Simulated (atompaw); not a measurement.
# A PAW (atompaw) potential for Sm, from input to tests

Do these settings give a usable potential? It is generated, then checked for scattering, ghosts and hardness.

The numbers are computed with atompaw 4.2.0.5 (PBE, scalar-relativistic, spin-unpolarised reference atom).

## (1) Starting point

Typed settings, in words:

```
element                 : samarium (Sm, Z = 62)
type                    : PAW
frozen core             : [Kr] 4d10
valence charge          : 16
reference configuration : 4f6 5s2 5p6 5d0 6s2 6p0
partial waves           : 5s (bound); 6s (bound); 5p (bound); 6p (bound, empty); 5d (bound, empty); 5d channel at 0.2 Ry; 4f (bound); 4f channel at 1.15 Ry
local potential         : vpsmatchnc scheme with l = 4 at 0 Ry, radius 2.05 bohr
core correction         : smooth core density matched at 1.80 bohr
augmentation charge     : sinc compensation charge, radius 2.85 bohr; PAW radius 3.00 bohr; waves and projectors: bloechl
```

The nodes and maxima of the atom's own shells, from an earlier all-electron run, set the scale for the radii.

All-electron outer shells of the reference configuration (PBE, scalar-relativistic, ld1.x):

```json
{"shell": "4p", "level (eV)": "-247.47", "outermost node (bohr)": "0.30", "outermost maximum (bohr)": "0.56"}
{"shell": "4d", "level (eV)": "-128.80", "outermost node (bohr)": "0.28", "outermost maximum (bohr)": "0.59"}
{"shell": "5s", "level (eV)": "-43.27", "outermost node (bohr)": "0.69", "outermost maximum (bohr)": "1.27"}
{"shell": "5p", "level (eV)": "-23.23", "outermost node (bohr)": "0.73", "outermost maximum (bohr)": "1.43"}
{"shell": "6s", "level (eV)": "-3.58", "outermost node (bohr)": "1.70", "outermost maximum (bohr)": "3.66"}
{"shell": "4f", "level (eV)": "-2.47", "outermost node (bohr)": "–", "outermost maximum (bohr)": "0.61"}
{"shell": "5d", "level (eV)": "-1.68", "outermost node (bohr)": "0.84", "outermost maximum (bohr)": "2.17"}
{"shell": "6p", "level (eV)": "-1.21", "outermost node (bohr)": "2.06", "outermost maximum (bohr)": "4.94"}
```

## (2) Generation

The input, Sm.input:

```
Sm 62
GGA-PBE scalarrelativistic loggrid 2001 logderivrange -5 5 251
6 6 5 4 0 0
6 1 0
5 2 0
4 3 6
0 0 0
c
c
c
c
v
v
c
c
c
v
v
c
c
v
v
3
3.00 2.85 2.05 1.80
n
n
y
0.2
n
y
1.15
n
bloechl sinc
4 0 vpsmatchnc
PWSCFOUT
UPFDX 0.0125d0 UPFXMIN -7.d0 UPFZMESH 62.d0
END
```

Launch:

```
$ atompaw < Sm.input > Sm.log
```

The output, the file Sm (summary file):

```text
 Completed calculations for Sm (AE)

 Exchange-correlation type: GGA, Perdew-Burke-Ernzerhof

 Radial integration grid is logarithmic 
 r0 =   1.0892634E-04 h =   6.7534333E-03   n =      2001 rmax =   8.0000000E+01

 Scalar relativistic calculation

 AEatom converged in  37 iterations
   nz     =  62.00
   delta  =       3.629268470706E-16

 All Electron Orbital energies:         
  n  l      occupancy      energy
  1  0      2.0000000E+00 -3.4309351E+03
  2  0      2.0000000E+00 -5.6064492E+02
  3  0      2.0000000E+00 -1.2283510E+02
  4  0      2.0000000E+00 -2.4407939E+01
  5  0      2.0000000E+00 -3.1803140E+00
  6  0      2.0000000E+00 -2.6333891E-01
  2  1      6.0000000E+00 -5.0008363E+02
  3  1      6.0000000E+00 -1.0390628E+02
  4  1      6.0000000E+00 -1.8188759E+01
  5  1      6.0000000E+00 -1.7075059E+00
  6  1      0.0000000E+00 -8.8812685E-02
  3  2      1.0000000E+01 -7.8293926E+01
  4  2      1.0000000E+01 -9.4666409E+00
  5  2      0.0000000E+00 -1.2367959E-01
  4  3      6.0000000E+00 -1.8165950E-01

 Total energy
   Total                    :   -20854.42520813738884

 ---
 Completed calculations for Sm (SC)

 Exchange-correlation type: GGA, Perdew-Burke-Ernzerhof

 Radial integration grid is logarithmic 
 r0 =   1.0892634E-04 h =   6.7534333E-03   n =      2001 rmax =   8.0000000E+01

 Scalar relativistic calculation

 SCatom converged in   4 iterations
   nz     =  62.00
   delta  =       1.997415204078E-16

 Valence Electron Orbital energies:         
  n  l      occupancy      energy
   5  0      2.0000000E+00 -3.1803140E+00
   6  0      2.0000000E+00 -2.6333891E-01
   5  1      6.0000000E+00 -1.7075059E+00
   6  1      0.0000000E+00 -8.8812685E-02
   5  2      0.0000000E+00 -1.2367960E-01
   4  3      6.0000000E+00 -1.8165950E-01

 Total energy
   Total                    :   -20854.42520813148440
   Valence                  :     -603.82809669701385

 PAW parameters: 
       lmax =            3
         rc =    3.0036347465589861     
        irc =         1515
   rc_shape =    2.8649398313426366     
    rc_vloc =    2.0577521596656227     
    rc_core =    1.8099364278012418     
   Vloc: VPS match (norm-conservation) with l= 4;e=   0.0000E+00
   Projector type: Bloechl + Gram-Schmidt ortho.
   Sinc^2 compensation charge shape zeroed at   2.8649E+00

 Number of basis functions     8
 No.   n  nodes  l      Energy         Cp coeff         Occ
  1    5    4    0   -0.3180314E+01 -0.1486905E+02  0.2000000E+01
  2    6    5    0   -0.2633389E+00 -0.1482074E+02  0.2000000E+01
  3    5    3    1   -0.1707506E+01 -0.8808043E+01  0.6000000E+01
  4    6    4    1   -0.8881268E-01 -0.1063771E+02  0.0000000E+00
  5    5    2    2   -0.1236796E+00 -0.4211804E+01  0.0000000E+00
  6  999    3    2    0.2000000E+00  0.6654532E+01  0.0000000E+00
  7    4    0    3   -0.1816595E+00  0.5401373E+01  0.6000000E+01
  8  999    1    3    0.1150000E+01  0.9227203E+01  0.0000000E+00

 Eigenvalues of overlap operator (in the basis of projectors):
    1        6.74180396E-04
    2        6.95559608E-03
    3        3.15577915E-02
    4        7.17865554E-01
    5        2.64519710E+00
    6        2.76762112E+00
    7        2.53724612E+01
    8        2.56796515E+01

 Orbital leakage outside PAW augmentation regions
   orb  is_core?  %out_of_sphere
   1 0    T           0.00
   2 0    T           0.00
   3 0    T           0.00
   4 0    T           0.00
   5 0    F           0.52
   6 0    F          81.71
   2 1    T           0.00
   3 1    T           0.00
   4 1    T           0.00
   5 1    F           2.88
   6 1    F          95.21
   3 2    T           0.00
   4 2    T           0.00
   5 2    F          49.09
   4 3    F           1.79

 Summary of PAW energies
   Total valence energy     :   -603.82809770258064
   Smooth energy            :  -7094.07377522233219
   One center               :   6490.24567751975155
   Smooth kinetic           :    511.73798685639366
   Vloc energy              : -10235.98175235267445
   Smooth exch-corr         :   -415.37707160544579
   One-center xc            :    -55.11599826018454

  Detected negative values for pseudo core + nhat
    which may cause trouble 
  Please try reducing rc_core and or adjusting compensation charge shape
```

It took 19 s on 1 thread of Intel Xeon Platinum 8488C, shared host.

Partial waves on a coarse radial grid (AE all-electron, PS pseudo):

```
r (bohr)    6p AE    6p PS
   0.115   0.0227   0.0196
   0.231   0.0505   0.0732
   0.346  -0.0507   0.1448
   0.462  -0.1022   0.2175
   0.577  -0.0795   0.2750
   0.692  -0.0181   0.3100
   0.808   0.0510   0.3213
   0.923   0.1090   0.3125
   1.038   0.1499   0.2896
   1.154   0.1729   0.2579
   1.269   0.1795   0.2226
   1.385   0.1726   0.1861
   1.500   0.1553   0.1505
   1.615   0.1304   0.1159
   1.731   0.0998   0.0820
   1.846   0.0661   0.0489
   1.962   0.0302   0.0157
   2.077  -0.0061  -0.0170
   2.192  -0.0424  -0.0498
   2.308  -0.0782  -0.0827
   2.423  -0.1126  -0.1150
   2.538  -0.1455  -0.1465
   2.654  -0.1770  -0.1773
   2.769  -0.2064  -0.2065
   2.885  -0.2342  -0.2342
   3.000  -0.2600  -0.2600
```

## (3) Does it scatter like the atom?

Taken from the files of the generation run. The phase is arctan(r·u′/u) with u = r·R, unwrapped, with energies in Ry. A pole is an energy at which the radial function vanishes at the test radius. The pseudo phase is shifted by a multiple of π to meet the all-electron one at the reference energy. Levels narrower than the energy grid can be missing from the poles. The last column is the largest difference on the grid between −1 and +1 Ry.

| channel | radius (bohr) | reference (Ry) | poles AE | poles PS | window around the reference with phases within 0.05 rad (Ry) | largest difference near zero (rad) |
| --- | --- | --- | --- | --- | --- | --- |
| s | 3.00 | -0.26 | -3.13, 2.48 | -3.13, -0.87, 3.19 | -0.7 to 0.1 | 2.491 |
| p | 3.00 | -0.09 | -1.54, 3.73 | -1.54, 1.98 | below 0.7 | 0.196 |
| d | 3.00 | -0.12 | 0.67 | 0.54, 0.70 | below 0.5 | 3.132 |
| f | 3.00 | -0.18 | -0.14, 3.33 | -0.14, 3.55 | below 4.1 | 0.002 |

Phases (rad) along the scan:

```
E (Ry)    d AE    d PS    f AE    f PS
 -5.00   1.419   1.417   1.430   1.431
 -4.52   1.411   1.409   1.424   1.424
 -4.04   1.401   1.399   1.417   1.417
 -3.56   1.389   1.387   1.408   1.409
 -3.08   1.374   1.372   1.398   1.398
 -2.60   1.354   1.352   1.385   1.386
 -2.12   1.327   1.324   1.370   1.371
 -1.64   1.284   1.282   1.349   1.350
 -1.16   1.208   1.206   1.320   1.321
 -0.68   1.010   1.008   1.268   1.269
 -0.20  -0.142  -0.142  -0.490  -0.489
  0.28  -1.375  -1.375  -1.913  -1.912
  0.76  -1.598  -4.730  -2.095  -2.094
  1.24  -1.711  -4.833  -2.587  -2.587
  1.72  -1.821  -4.916  -3.844  -3.831
  2.20  -2.002  -5.013  -4.406  -4.391
  2.68  -2.528  -5.165  -4.591  -4.574
  3.16  -3.824  -5.482  -4.686  -4.664
  3.64  -4.346  -6.243  -4.754  -4.722
  4.12  -4.515  -7.059  -4.819  -4.768
  4.60  -4.598  -7.405  -4.900  -4.812
```

## (4) Cutoff and ghost test in a Bessel basis

A separate test, outside the generator: the pseudo-atom's Hamiltonian at the reference potential is diagonalised in spherical Bessel functions j_l(qr) that vanish at 20 bohr, with q² up to the cutoff.

All-electron valence levels (Ry): 5s -3.1803, 6s -0.2633, 5p -1.7075, 6p -0.0888, 5d -0.1237, 4f -0.1817. The lowest levels of each channel (Ry) by cutoff; the last column sums, over occupied levels, occupation times the distance from the level at 400 Ry. A positive value at high cutoff is not a bound level.

```
cutoff (Ry)     s #1     s #2     s #3     p #1     p #2     d #1     f #1  Σ f·Δε (mRy)
          8  -0.7156  -0.2631   0.0015  -0.1504   0.0285  -0.1002   0.0901       15903.5
         18  -1.6733  -0.2637   0.0013  -0.6903  -0.0599  -0.1219  -0.0779        9740.5
         35  -2.5948  -0.3128  -0.2607  -1.5117  -0.0855  -0.1234  -0.1633        2461.5
         50  -3.0912  -0.8145  -0.2633  -1.6733  -0.0882  -0.1235  -0.1784         403.0
         80  -3.1776  -0.8905  -0.2633  -1.7067  -0.0887  -0.1236  -0.1816          10.7
         90  -3.1797  -0.8926  -0.2633  -1.7072  -0.0887  -0.1237  -0.1816           3.2
        100  -3.1801  -0.8931  -0.2633  -1.7074  -0.0887  -0.1237  -0.1817           0.9
        120  -3.1803  -0.8934  -0.2633  -1.7075  -0.0887  -0.1237  -0.1817           0.1
        400  -3.1803  -0.8934  -0.2633  -1.7075  -0.0887  -0.1237  -0.1817           0.0
```

The sum stays within 10 mRy from 90 Ry and within 1 mRy from 100 Ry. The sum leaves out empty levels, which can need more. Ghost test: ghost state, bound below the all-electron valence or empty levels of the same l: s at -12.2 eV.

## (5) What came out

```
                                                quantity                                              value
               cutoffs for 10 and 1 mRy, occupied levels                                   90 Ry and 100 Ry
                                            bound ghosts                                     s at -12.16 eV
largest phase difference near zero energy, channels read                                          3.132 rad
         lowest eigenvalue of the overlap (Bessel basis)                                          0.003 (d)
        share of valence orbitals outside the PAW sphere  5s 1 %, 6s 82 %, 5p 3 %, 6p 95 %, 5d 49 %, 4f 2 %
                                                UPF file                                        not written
```

What this shows: It has a bound ghost (s), a state that the atom doesn't have, and that rules the file out. The overlap operator is nearly singular (0.003). By its cutoff, 90 Ry for the looser tolerance, it is hard. Of the channels read, d scatters worst near zero energy, by up to 3.13 rad. A step near π is an extra or missing state, not a misfit of shape. In the p channel the atom's pole at 3.73 Ry sits lower, at 1.98 Ry, in the pseudo curve. The pseudo curves have a pole with no partner nearby in the atom's: s at -0.87 Ry. The pseudo core plus compensation charge is negative at some radii, so no UPF file was written. All of this concerns the isolated atom, not yet a solid.
